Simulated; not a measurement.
# SmF: one candidate of a structure search

Aim: relax a trial structure of SmF and see where it ends.

Method: DFT PBE, scalar-relativistic, plane waves, PAW; 4f electrons in the core of a trivalent norm-conserving potential.

2 further runs of the same task are left out: 1 that didn't finish, 1 set aside as unsound or not needed. Runs told in other sessions of the task aren't counted.

## Step 1: Starting point

It takes space group Pm-3m (No. 221, cubic). Conventional cell: a = 3.406 Å, b = 3.406 Å, c = 3.406 Å, α = 90.00°, β = 90.00°, γ = 90.00°. Around Sm (site symmetry m-3m) lie 8 F at 2.95 Å. F (site symmetry m-3m) is surrounded by 8 Sm at 2.95 Å.

Structure file:

```
CELL_PARAMETERS angstrom
3.40557 0.00000 0.00000
0.00000 3.40557 0.00000
0.00000 0.00000 3.40557
ATOMIC_POSITIONS crystal
Sm 0.50000 0.50000 0.50000
F 0.00000 0.00000 0.00000
```

The cell is invented: random cell by space group and Wyckoff sites (Pm-3m, No. 221). Lengths come from tabulated atomic sizes and are only a guess.

## Step 2: The guess as it stands, on a coarse mesh

Contents of input.yaml:

```yaml
crystal:
  lattice:
    - [3.40556643, 0.0, 0.0]
    - [0.0, 3.40556643, 0.0]
    - [0.0, 0.0, 3.40556643]
  atoms:
    - { symbol: Sm, position: [0.5, 0.5, 0.5] }
    - { symbol: F, position: [0.0, 0.0, 0.0] }
basis:
  ecutwfc: 690
kpoints:
  mp_grid: { grid: [6, 6, 6] }
hamiltonian:
  xc: pbe
  pseudopotentials:
    kind: paw
    paw: { Sm: "pseudopotentials/pbe/nc/lanthanide_3plus/Sm.nc.paw" }
scf:
  occupations: { method: gaussian, width: 0.1 }
  lower_state_search: "off"
output:
  forces: true
  stress: true
  eigenvalues: true
```

Command:

```
> dft run input.yaml --threads 1 --pin off --max-ram 2560MiB --backend cpu --events-out ev --progress --plain --runs-dir out
```

The program printed, cut to the lines that bear on the results:

```text
Warning: RAYON_NUM_THREADS=1 ignored (pool sized by the plan → 1); use --threads N
Sm: read from a norm-conserving record beside PAW files; such a site has no one-centre terms, and under a hybrid no exact exchange with its core (scaled_semilocal), whatever hamiltonian.pseudopotentials.frozen_core_exchange says
[...]
Pseudopotentials: kind: paw
Pseudopotential: Sm, nc, valence charge 11, recommended cutoff 680.284656 eV (normal), <dir>
Pseudopotential: F, paw, valence charge 7, recommended cutoff 420 eV (normal), F.paw
Functional definition: PBE
[...]
Crystal: 2 atoms, lattice volume = 39.497 Å³
Basis set: ecut = 690 eV, 1647 PW (Γ), exchange–correlation on 60×60×60 points (8 copies of the dense FFT grid, shifted against one another)
Bands: 13, of which v1, the nominal top of the filled ones, is band 9 counted from 1 (8 counted from 0)
Symmetry: 48 space group operations
Space group: Pm-3m (ITA 221), of the structure as read, at distance tolerance 3.4e-5 Å
k-points: 20 of 216
[...]
SCF iter   1: F=—  HF=-1909.105802 eV  |F-HF|=—  |Δ(HF+E_count)|=         —  Δρ=4.26e-1  dr2=8.02e1  ethr=3.10e-3  ⟨swp⟩=7.1  Hψ=1658  notcnv=0
[...]
SCF iter   9: F=-1898.943170 eV  HF=-1898.943170 eV  |F-HF|=1.12e-8  |Δ(HF+E_count)|=   6.05e-7  Δρ=5.11e-6  dr2=1.21e-8  ethr=5.56e-10  ⟨swp⟩=6.5  Hψ=1666  notcnv=0
[...]
SCF converged after 9 iterations
Free energy (F): -1898.943170 eV
[...]
E sigma→0 (E₀):  -1898.933279 eV
Entropy (-TS):   -0.019782 eV (-9.891 meV/atom)
Fermi energy:    11.526750 eV
[...]
--- Forces (eV/Å), atoms counted from 1 ---
  atom   1  Sm     0.00000000    -0.00000000    -0.00000000
  atom   2  F     -0.00000000     0.00000000     0.00000000
[...]
--- Stress (GPa, compression-positive) ---
       -4.139896       0.000000       0.000000
        0.000000      -4.139896       0.000000
       -0.000000       0.000000      -4.139896
  P = ⅓ Tr σ = -4.1399 GPa (-41.399 kbar)
--- Band table (eV; the first three rows and the last of 20) ---
  k-point 0: bands = ["-30.6077", "-13.6723", "-9.6254", "-9.6254", "-9.6254", "5.0576", "5.0576", "5.0576", "9.0902", "9.9201", "9.9201", "15.9983", "15.9983"]
[...]
```

Run time: 1.7 s. Hardware: 1 thread of Arm Neoverse V1, shared host; peak memory 0.27 GiB.

Read-out: pressure -4.1 GPa, largest force 0.00 eV/Å, gap on this mesh none (metal). A guess like this is first relaxed loosely on the coarse mesh.

## Step 3: Coarse relaxation

input.yaml: that of step 2 with these lines changed.

```diff
@@ -24 +24,6 @@
   eigenvalues: true
+relax:
+  adjacent_minimum: "off"
+  f_tol: 0.04
+  max_steps: 70
+  cell: { stress_tol: 0.4 }
```

Command:

```
> dft run input.yaml --threads 1 --pin off --max-ram 2560MiB --backend cpu --events-out ev --progress --plain --runs-dir out
```

The program printed:

```text
Warning: RAYON_NUM_THREADS=1 ignored (pool sized by the plan → 1); use --threads N
Sm: read from a norm-conserving record beside PAW files; such a site has no one-centre terms, and under a hybrid no exact exchange with its core (scaled_semilocal), whatever hamiltonian.pseudopotentials.frozen_core_exchange says
Engine: dft, aarch64-unknown-linux-gnu
[... 4 set-up lines as earlier in the session ...]
  parameter kappa = 0.804
  parameter beta = 0.06672455060314922
  exchange = pbe_x(kappa = kappa, mu = beta*pi^2/3)
  correlation = pbe_c(beta = beta)
Crystal: 2 atoms, lattice volume = 39.497 Å³
Basis set: ecut = 690 eV, 1647 PW (Γ), exchange–correlation on 60×60×60 points (8 copies of the dense FFT grid, shifted against one another)
Bands: 13, of which v1, the nominal top of the filled ones, is band 9 counted from 1 (8 counted from 0)
[... 2 set-up lines as earlier in the session ...]
k-points: 20 of 216
Non-local potential: Sm, projectors of the file, l = 0: 2, l = 1: 2, l = 2: 2, l = 3: 1
Non-local potential: F, projectors of the file, l = 0: 2, l = 1: 2, l = 2: 1
PAW form: soft (Blöchl's): semilocal exchange-correlation on the pseudo side does not see the compensation charge
PAW one-centre angular grid: F, 110 points (default); XC on 64 Gauss nodes
Initial density: superposition of atomic densities (chi_scale 0.1, normalization cell, long waves kept (reshape's long-wave potential 0.00 eV rms))
Initial wavefunctions: pseudopotential atomic-orbital guess
Functional: x = pbe(κ = 0.804, μ = 0.2195149727645171), c = pbe(β = 0.06672455060314922)
SCF iter   1: F=—  HF=-1909.105802 eV  |F-HF|=—  |Δ(HF+E_count)|=         —  Δρ=4.26e-1  dr2=8.02e1  ethr=3.10e-3  ⟨swp⟩=7.1  Hψ=1658  notcnv=0
preconditioner: auto → none  [insulator: Δε(μ)=0.140 eV  Ē_g=7.254 eV  σ=0.100 eV  W_gap=0.66  n_scr=6 (ndim 8)  ℏωp=18.7 eV  f_vac=0.000  D(μ)=1.42/eV (n_scr^D=6)  ε∞_Penn≈7.6]
SCF iter   2: F=—  HF=-1900.300621 eV  |F-HF|=—  |Δ(HF+E_count)|=    8.81e0  Δρ=1.44e-1  dr2=7.12e0  ethr=3.10e-3  ⟨swp⟩=4.0  Hψ=817  notcnv=0  defer=4
SCF iter   3: F=—  HF=-1899.159351 eV  |F-HF|=—  |Δ(HF+E_count)|=    1.14e0  Δρ=4.33e-2  dr2=9.55e-1  ethr=3.10e-3  ⟨swp⟩=2.4  Hψ=625  notcnv=0  defer=4
SCF iter   4: F=—  HF=-1898.976820 eV  |F-HF|=—  |Δ(HF+E_count)|=   1.83e-1  Δρ=1.55e-2  dr2=1.44e-1  ethr=3.10e-3  ⟨swp⟩=2.0  Hψ=444  notcnv=0  defer=4
SCF iter   5: F=—  HF=-1898.943255 eV  |F-HF|=—  |Δ(HF+E_count)|=   3.36e-2  Δρ=2.23e-3  dr2=1.39e-3  ethr=7.97e-4  ⟨swp⟩=2.7  Hψ=458  notcnv=0  defer=4
SCF iter   6: F=—  HF=-1898.943175 eV  |F-HF|=—  |Δ(HF+E_count)|=   7.98e-5  Δρ=7.24e-4  dr2=2.24e-4  ethr=7.71e-6  ⟨swp⟩=2.5  Hψ=513  notcnv=0  defer=4
SCF iter   7: F=—  HF=-1898.943128 eV  |F-HF|=—  |Δ(HF+E_count)|=   4.67e-5  Δρ=3.45e-4  dr2=6.20e-5  ethr=1.25e-6  ⟨swp⟩=1.9  Hψ=362  notcnv=0  defer=4
SCF iter   8: F=—  HF=-1898.943171 eV  |F-HF|=—  |Δ(HF+E_count)|=   4.24e-5  Δρ=6.94e-5  dr2=2.63e-6  ethr=3.45e-7  ⟨swp⟩=2.2  Hψ=343  notcnv=0  defer=4
SCF iter   9: F=-1898.943170 eV  HF=-1898.943170 eV  |F-HF|=1.12e-8  |Δ(HF+E_count)|=   6.05e-7  Δρ=5.11e-6  dr2=1.21e-8  ethr=5.56e-10  ⟨swp⟩=6.5  Hψ=1666  notcnv=0
SCF 1 converged in 9 iterations: F = -1898.943170 eV  dr2 = 1.21e-8
relax step   1: F+E_penalty+E_count = -1898.94317023 eV  Δ(F+E_penalty+E_count) = +0.000e0 eV  max|allowed force component| = 8.398e-30 eV/Å  Δτ_max = 0.0000 Å  P = -4.140 GPa  Ω = 39.497 Å³  (9 SCF iters, dr2 threshold 1.00e-7 eV, accepted)
Crystal: 2 atoms, lattice volume = 33.998 Å³
Basis set: ecut = 690 eV, 1365 PW (Γ), exchange–correlation on 60×60×60 points (8 copies of the dense FFT grid, shifted against one another)
Initial density: handed on by an earlier stage of this run
Initial wavefunctions: those handed on with the density
iter 1 solved again at ethr=2.98e-3 eV; its pass at ethr=3.10e-3 eV (dr2=5.37e-1 eV) is discarded
SCF iter   1: F=—  HF=-1899.104850 eV  |F-HF|=—  |Δ(HF+E_count)|=         —  Δρ=3.60e-2  dr2=5.37e-1  ethr=2.98e-3  ⟨swp⟩=1.0  Hψ=2067  notcnv=0
preconditioner: auto → none  [metal: Δε(μ)=0.060 eV  Ē_g=16.223 eV  σ=0.100 eV  W_gap=0.30  n_scr=6 (ndim 8)  ℏωp=25.5 eV  f_vac=0.000  D(μ)=2.66/eV (n_scr^D=26)]
SCF iter   2: F=—  HF=-1898.977596 eV  |F-HF|=—  |Δ(HF+E_count)|=   1.27e-1  Δρ=7.91e-3  dr2=3.14e-2  ethr=2.98e-3  ⟨swp⟩=2.1  Hψ=396  notcnv=0
SCF iter   3: F=—  HF=-1898.967596 eV  |F-HF|=—  |Δ(HF+E_count)|=   1.00e-2  Δρ=2.07e-3  dr2=1.10e-3  ethr=1.74e-4  ⟨swp⟩=1.8  Hψ=414  notcnv=0
SCF iter   4: F=—  HF=-1898.967210 eV  |F-HF|=—  |Δ(HF+E_count)|=   3.87e-4  Δρ=3.17e-4  dr2=1.26e-5  ethr=6.09e-6  ⟨swp⟩=2.5  Hψ=438  notcnv=0
SCF iter   5: F=—  HF=-1898.967223 eV  |F-HF|=—  |Δ(HF+E_count)|=   1.34e-5  Δρ=6.45e-5  dr2=8.64e-7  ethr=7.00e-8  ⟨swp⟩=2.6  Hψ=385  notcnv=0
SCF iter   6: F=-1898.967223 eV  HF=-1898.967223 eV  |F-HF|=1.24e-9  |Δ(HF+E_count)|=   9.47e-8  Δρ=4.06e-6  dr2=2.35e-9  ethr=1.11e-9  ⟨swp⟩=7.0  Hψ=1431  notcnv=0
SCF 2 converged in 6 iterations: F = -1898.967223 eV  dr2 = 2.35e-9
relax step   2: F+E_penalty+E_count = -1898.96722314 eV  Δ(F+E_penalty+E_count) = -2.405e-2 eV  max|allowed force component| = 2.054e-30 eV/Å  Δτ_max = 0.0000 Å  P = +3.228 GPa  Ω = 33.998 Å³  energy of the carried Pulay correction = +1.742e-4 eV  (6 SCF iters, dr2 threshold 2.00e-7 eV, accepted)
Crystal: 2 atoms, lattice volume = 36.206 Å³
Basis set: ecut = 690 eV, 1503 PW (Γ), exchange–correlation on 60×60×60 points (8 copies of the dense FFT grid, shifted against one another)
iter 1 solved again at ethr=5.51e-4 eV; its pass at ethr=3.10e-3 eV (dr2=9.91e-2 eV) is discarded
SCF iter   1: F=—  HF=-1899.019292 eV  |F-HF|=—  |Δ(HF+E_count)|=         —  Δρ=1.46e-2  dr2=9.90e-2  ethr=5.51e-4  ⟨swp⟩=1.3  Hψ=2021  notcnv=0
preconditioner: auto → none  [metal: Δε(μ)=0.037 eV  Ē_g=14.726 eV  σ=0.100 eV  W_gap=0.20  n_scr=6 (ndim 8)  ℏωp=23.1 eV  f_vac=0.000  D(μ)=2.71/eV (n_scr^D=26)]
SCF iter   2: F=—  HF=-1898.993261 eV  |F-HF|=—  |Δ(HF+E_count)|=   2.60e-2  Δρ=3.37e-3  dr2=3.99e-3  ethr=5.50e-4  ⟨swp⟩=2.1  Hψ=405  notcnv=0
SCF iter   3: F=—  HF=-1898.991535 eV  |F-HF|=—  |Δ(HF+E_count)|=   1.73e-3  Δρ=1.11e-3  dr2=2.71e-4  ethr=2.22e-5  ⟨swp⟩=1.6  Hψ=398  notcnv=0
SCF iter   4: F=—  HF=-1898.991453 eV  |F-HF|=—  |Δ(HF+E_count)|=   8.28e-5  Δρ=1.43e-4  dr2=2.63e-6  ethr=1.50e-6  ⟨swp⟩=2.5  Hψ=447  notcnv=0
SCF iter   5: F=—  HF=-1898.991484 eV  |F-HF|=—  |Δ(HF+E_count)|=   3.14e-5  Δρ=4.02e-5  dr2=2.54e-7  ethr=1.46e-8  ⟨swp⟩=1.9  Hψ=322  notcnv=0
SCF iter   6: F=-1898.991484 eV  HF=-1898.991484 eV  |F-HF|=1.36e-10  |Δ(HF+E_count)|=   7.49e-8  Δρ=1.98e-6  dr2=6.79e-10  ethr=1.11e-9  ⟨swp⟩=6.3  Hψ=1306  notcnv=0
SCF 3 converged in 6 iterations: F = -1898.991484 eV  dr2 = 6.79e-10
relax step   3: F+E_penalty+E_count = -1898.99148416 eV  Δ(F+E_penalty+E_count) = -2.426e-2 eV  max|allowed force component| = 1.561e-30 eV/Å  Δτ_max = 0.0000 Å  P = -0.009 GPa  Ω = 36.206 Å³  energy of the carried Pulay correction = +1.012e-4 eV  (6 SCF iters, dr2 threshold 2.00e-7 eV, accepted)
Initial wavefunctions: pseudopotential atomic-orbital guess (no wavefunctions were taken with the density)
iter 1 solved again at ethr=1.04e-7 eV; its pass at ethr=3.10e-3 eV (dr2=1.87e-5 eV) is discarded
SCF iter   1: F=—  HF=-1898.991362 eV  |F-HF|=—  |Δ(HF+E_count)|=         —  Δρ=4.01e-5  dr2=3.74e-8  ethr=1.04e-7  ⟨swp⟩=4.5  Hψ=2558  notcnv=0
preconditioner: auto → none  [metal: Δε(μ)=0.080 eV  Ē_g=14.597 eV  σ=0.100 eV  W_gap=0.42  n_scr=6 (ndim 8)  ℏωp=23.1 eV  f_vac=0.000  D(μ)=2.81/eV (n_scr^D=26)]
SCF iter   2: F=—  HF=-1898.991391 eV  |F-HF|=—  |Δ(HF+E_count)|=   2.88e-5  Δρ=2.07e-5  dr2=1.04e-8  ethr=2.08e-10  ⟨swp⟩=2.3  Hψ=453  notcnv=0
iter 3 did not close the SCF: its close was put off for the readings that it lacked (scf_convergence_deferred on its scf_iter line)
SCF iter   3: F=-1898.991391 eV  HF=-1898.991391 eV  |F-HF|=2.31e-10  |Δ(HF+E_count)|=   8.63e-8  Δρ=1.21e-6  dr2=3.35e-10  ethr=5.77e-11  ⟨swp⟩=2.0  Hψ=426  notcnv=0
iter 4 did not close the SCF: its close was put off for the readings that it lacked (scf_convergence_deferred on its scf_iter line)
SCF iter   4: F=-1898.991391 eV  HF=-1898.991391 eV  |F-HF|=8.64e-12  |Δ(HF+E_count)|=  7.82e-11  Δρ=4.00e-7  dr2=3.15e-11  ethr=1.86e-12  ⟨swp⟩=2.1  Hψ=385  notcnv=0
iter 5 did not close the SCF: its close was put off for the readings that it lacked (scf_convergence_deferred on its scf_iter line)
SCF iter   5: F=-1898.991391 eV  HF=-1898.991391 eV  |F-HF|=4.55e-13  |Δ(HF+E_count)|=  1.36e-12  Δρ=1.87e-7  dr2=3.79e-12  ethr=1.00e-12  ⟨swp⟩=1.4  Hψ=316  notcnv=0
SCF iter   6: F=-1898.991391 eV  HF=-1898.991391 eV  |F-HF|=6.82e-13  |Δ(HF+E_count)|=  1.14e-12  Δρ=4.69e-8  dr2=3.02e-13  ethr=1.00e-12  ⟨swp⟩=2.5  Hψ=859  notcnv=0
SCF 4 converged in 6 iterations: F = -1898.991391 eV  dr2 = 3.02e-13
relax step   4: F+E_penalty+E_count = -1898.99139130 eV  Δ(F+E_penalty+E_count) = +9.286e-5 eV  max|allowed force component| = 1.660e-30 eV/Å  Δτ_max = 0.0000 Å  P = -0.007 GPa  Ω = 36.206 Å³  stress off target by 7.40e-3 GPa  SCF on the basis re-selected at this cell (its energy is not comparable with the rows above)  (6 SCF iters)
basis re-selected at this cell: Δ(F+E_penalty+E_count) = +9.286e-5 eV, ΔP = +0.002 GPa vs the last step (what re-selecting the basis moved, of the pressure what is left beyond the Pulay correction that the steps carried, after the strain that the cell walked since its last selection, with what the two solves' SCF thresholds leave and, on support functions, any second-order correction that the steps lacked; it is no measure of the basis error at this ecutwfc). This SCF's stress stands 7.40e-3 GPa from its target on what of the cell is left free (relax.cell.stress_tol is 4.00e-1 GPa) and its largest allowed force component is 1.66e-30 eV/Å (relax.f_tol is 4.00e-2 eV/Å): within both
SCF converged after 6 iterations
Free energy (F): -1898.991391 eV
Harris-Foulkes:  -1898.991391 eV  (|F-HF|=6.82e-13)
Internal energy: -1898.977328 eV  (E = F + TS)
E sigma→0 (E₀):  -1898.984360 eV
Entropy (-TS):   -0.014063 eV (-7.031 meV/atom)
Fermi energy:    12.796875 eV
--- Per-component energies (eV) ---
  E_band       = -78.702224
  E_kinetic    = 469.195318
  E_local      = -908.301390  (includes V_loc(G=0)·N_el)
  E_nonlocal   = 105.771816
  E_hartree    = 305.345346
  E_xc         = -352.616865
  E_vxc        = -290.776219  (∫ρ·V_xc dr)
  E_paw        = -199.861898  (= ΣΔE_a)
  E_vpaw       = -65.282621  (= ΣTr[D̂ρ^β])
  E_aug_tail   = 0.000196  (compensation charges beyond the density's cutoff)
  E_ewald      = -1318.509851
  E_smearing   = -0.014063  (= −TS)
  E_closure    = -0.000000  (closes the sum)
  Σ components = -1898.991391   (vs F -1898.991391, Δ=0.00e0)
--- Forces (eV/Å), atoms counted from 1 ---
  atom   1  Sm    -0.00000000     0.00000000     0.00000000
  atom   2  F      0.00000000    -0.00000000    -0.00000000
  max |Σ_I F_I| component: 2.99e-30 eV/Å
--- Stress (GPa, compression-positive) ---
       -0.007399       0.000000       0.000000
        0.000000      -0.007399      -0.000000
        0.000000      -0.000000      -0.007399
  P = ⅓ Tr σ = -0.0074 GPa (-0.074 kbar)
--- Band table (eV; the first three rows and the last of 20) ---
  k-point 0: bands = ["-29.2442", "-12.8995", "-8.1775", "-8.1775", "-8.1775", "5.9173", "5.9173", "5.9173", "10.5580", "10.9625", "10.9625", "17.6821", "17.6821"]
  k-point 1: bands = ["-29.2201", "-12.9244", "-8.3887", "-8.1489", "-8.1489", "5.4828", "5.8656", "5.8656", "11.1444", "11.3083", "11.9330", "17.1235", "17.1235"]
  k-point 2: bands = ["-29.1712", "-12.9843", "-8.7664", "-8.0907", "-8.0907", "4.8007", "5.7560", "5.7560", "11.5556", "12.5067", "14.5621", "16.2675", "16.2675"]
  k-point 19: bands = ["-28.9657", "-12.7211", "-8.9392", "-8.9392", "-8.9392", "4.6421", "4.6421", "4.6421", "14.0063", "14.0063", "14.0063", "20.0030", "20.0030"]
--- Relaxed structure (3 steps of the walk, 3 accepted, 1 SCFs on fresh bases) ---
  F+E_penalty+E_count = -1898.99139130 eV   max|allowed force component| = 1.660e-30 eV/Å   (the final SCF, on the basis selected at the relaxed cell)
  cell:  # Å, volume = 36.2065 Å³
    - [3.308228090021331, 3.5308715647099314e-34, 1.283953296258157e-34]
    - [-1.604941620322696e-34, 3.308228090021331, 0.0]
    - [3.851859888774471e-34, 0.0, 3.3082280900213314]
  atoms:
    - { symbol: Sm, position: [0.5, 0.5, 0.5] }
    - { symbol: F, position: [2.8747475890428797e-34, -2.002897910399329e-35, -1.8850803862583814e-35] }
```

It took 6.5 s on 1 thread of Arm Neoverse V1, shared host; peak memory 0.28 GiB.

The steps of the relaxation:

```csv
step,E - E(step 1) (eV/cell),largest force component (eV/Å),pressure (GPa),volume (Å³)
1,0.0000,0.0000,-4.14,39.50
2,-0.0241,0.0000,3.23,34.00
3,-0.0483,0.0000,-0.01,36.21
4,-0.0482,0.0000,-0.01,36.21
```

Step 1 is the start. Step 4 repeats the geometry before it on a plane-wave basis chosen anew for that cell, so its energy need not be comparable with the rows above.

|  | before | after | change |
| --- | --- | --- | --- |
| a (Å) | 3.406 | 3.308 | -2.9 % |
| b (Å) | 3.406 | 3.308 | -2.9 % |
| c (Å) | 3.406 | 3.308 | -2.9 % |
| volume (Å³/atom) | 19.75 | 18.10 | -8.3 % |
| shortest distance (Å) | 2.949 | 2.865 | -2.9 % |
| space group (0.01 Å) | Pm-3m | Pm-3m | same |

Forces and stress were held to the start's 48 operations: a distortion of lower symmetry was not tested.

## Step 4: Full relaxation

The end of the coarse run is made exact in the group found at a tolerance of 0.06 Å and reduced to its primitive cell.

Contents of input.yaml:

```yaml
crystal:
  lattice:
    - [3.30822809, 0.0, 0.0]
    - [0.0, 3.30822809, 0.0]
    - [0.0, 0.0, 3.30822809]
  atoms:
    - { symbol: Sm, position: [0.5, 0.5, 0.5] }
    - { symbol: F, position: [0.0, 0.0, 0.0] }
basis:
  ecutwfc: 690
kpoints:
  mp_grid: { grid: [16, 16, 16] }
hamiltonian:
  xc: pbe
  pseudopotentials:
    kind: paw
    paw: { Sm: "pseudopotentials/pbe/nc/lanthanide_3plus/Sm.nc.paw" }
scf:
  occupations: { method: gaussian, width: 0.1 }
output:
  forces: true
  stress: true
  eigenvalues: true
relax:
  adjacent_minimum: "off"
  f_tol: 0.01
  max_steps: 80
  cell: { stress_tol: 0.05 }
```

Command:

```
> dft run input.yaml --threads 1 --pin off --max-ram 2560MiB --backend cpu --events-out ev --progress --plain --runs-dir out
```

The program printed, cut to the lines that bear on the results:

```text
Warning: RAYON_NUM_THREADS=1 ignored (pool sized by the plan → 1); use --threads N
Sm: read from a norm-conserving record beside PAW files; such a site has no one-centre terms, and under a hybrid no exact exchange with its core (scaled_semilocal), whatever hamiltonian.pseudopotentials.frozen_core_exchange says
[...]
[... 4 set-up lines as earlier in the session ...]
[...]
Crystal: 2 atoms, lattice volume = 36.206 Å³
Basis set: ecut = 690 eV, 1503 PW (Γ), exchange–correlation on 60×60×60 points (8 copies of the dense FFT grid, shifted against one another)
Bands: 13, of which v1, the nominal top of the filled ones, is band 9 counted from 1 (8 counted from 0)
[... 1 set-up line as earlier in the session ...]
[...]
  atom   2  F     -0.00000000    -0.00000000    -0.00000000
[...]
--- Stress (GPa, compression-positive) ---
       -0.001341       0.000000       0.000000
        0.000000      -0.001341      -0.000000
        0.000000      -0.000000      -0.001341
  P = ⅓ Tr σ = -0.0013 GPa (-0.013 kbar)
--- Band table (eV; the first three rows and the last of 165) ---
  k-point 0: bands = ["-29.1393", "-12.8976", "-8.0691", "-8.0691", "-8.0691", "5.9254", "5.9254", "5.9254", "10.6477", "11.0358", "11.0358", "17.7951", "17.7951"]
[...]
--- Relaxed structure (3 steps of the walk, 3 accepted, 1 SCFs on fresh bases) ---
  F+E_penalty+E_count = -1899.05083957 eV   max|allowed force component| = 1.356e-30 eV/Å   (the final SCF, on the basis selected at the relaxed cell)
  cell:  # Å, volume = 36.0578 Å³
    - [3.303694901212219, 0.0, -2.0864241064195054e-34]
    - [0.0, 3.303694901212219, 2.407412430484045e-35]
    - [-2.246918268451775e-34, 8.024708101613482e-36, 3.303694901212219]
  atoms:
    - { symbol: Sm, position: [0.5, 0.5, 0.5] }
    - { symbol: F, position: [4.657308727194175e-34, -3.1048724847938362e-34, -5.821635908991008e-35] }
```

It took 45 s on 1 thread of Arm Neoverse V1, shared host; peak memory 0.41 GiB.

Relaxation path:

| step | energy from step 1 (eV/cell) | largest force component (eV/Å) | pressure (GPa) | volume (Å³) |
| --- | --- | --- | --- | --- |
| 1 | 0.0000 | 0.0000 | -0.20 | 36.21 |
| 2 | 0.0000 | 0.0000 | 0.16 | 35.94 |
| 3 | -0.0001 | 0.0000 | 0.00 | 36.06 |
| 4 | -0.0001 | 0.0000 | 0.00 | 36.06 |

Step 1 is the start. Step 4 repeats the geometry before it on a plane-wave basis chosen anew for that cell, so its energy need not be comparable with the rows above.

|  | before | after | change |
| --- | --- | --- | --- |
| a (Å) | 3.308 | 3.304 | -0.1 % |
| b (Å) | 3.308 | 3.304 | -0.1 % |
| c (Å) | 3.308 | 3.304 | -0.1 % |
| volume (Å³/atom) | 18.10 | 18.03 | -0.4 % |
| shortest distance (Å) | 2.865 | 2.861 | -0.1 % |
| space group (0.01 Å) | Pm-3m | Pm-3m | same |

Forces and stress were held to the start's 48 operations: a distortion of lower symmetry was not tested.

## Step 5: What came out

| quantity | value |
| --- | --- |
| symmetry at the end (tolerance 0.05 Å) | space group Pm-3m (No. 221) |
| conventional cell | a = 3.304 Å, b = 3.304 Å, c = 3.304 Å, α = 90.00°, β = 90.00°, γ = 90.00° |
| volume | 18.03 Å³/atom |
| energy over the elements (uncorrected; H, N, O, F and Cl as molecules) | -1.61 eV/atom |
| gap on the mesh | none (metal) |

The space group Pm-3m (No. 221) is kept, and the volume per atom shrinks by 8.7 % from the first guess. A negative formation energy is needed for stability but isn't enough; other structures and compounds were not set against it here. No finished test with a distortion of lower symmetry is shown, so the end may be a saddle point. Spin-orbit coupling is left out for Sm. The lanthanide's 4f electrons sit in the core of its potential, so it is trivalent by construction and shows no f bands or moments.

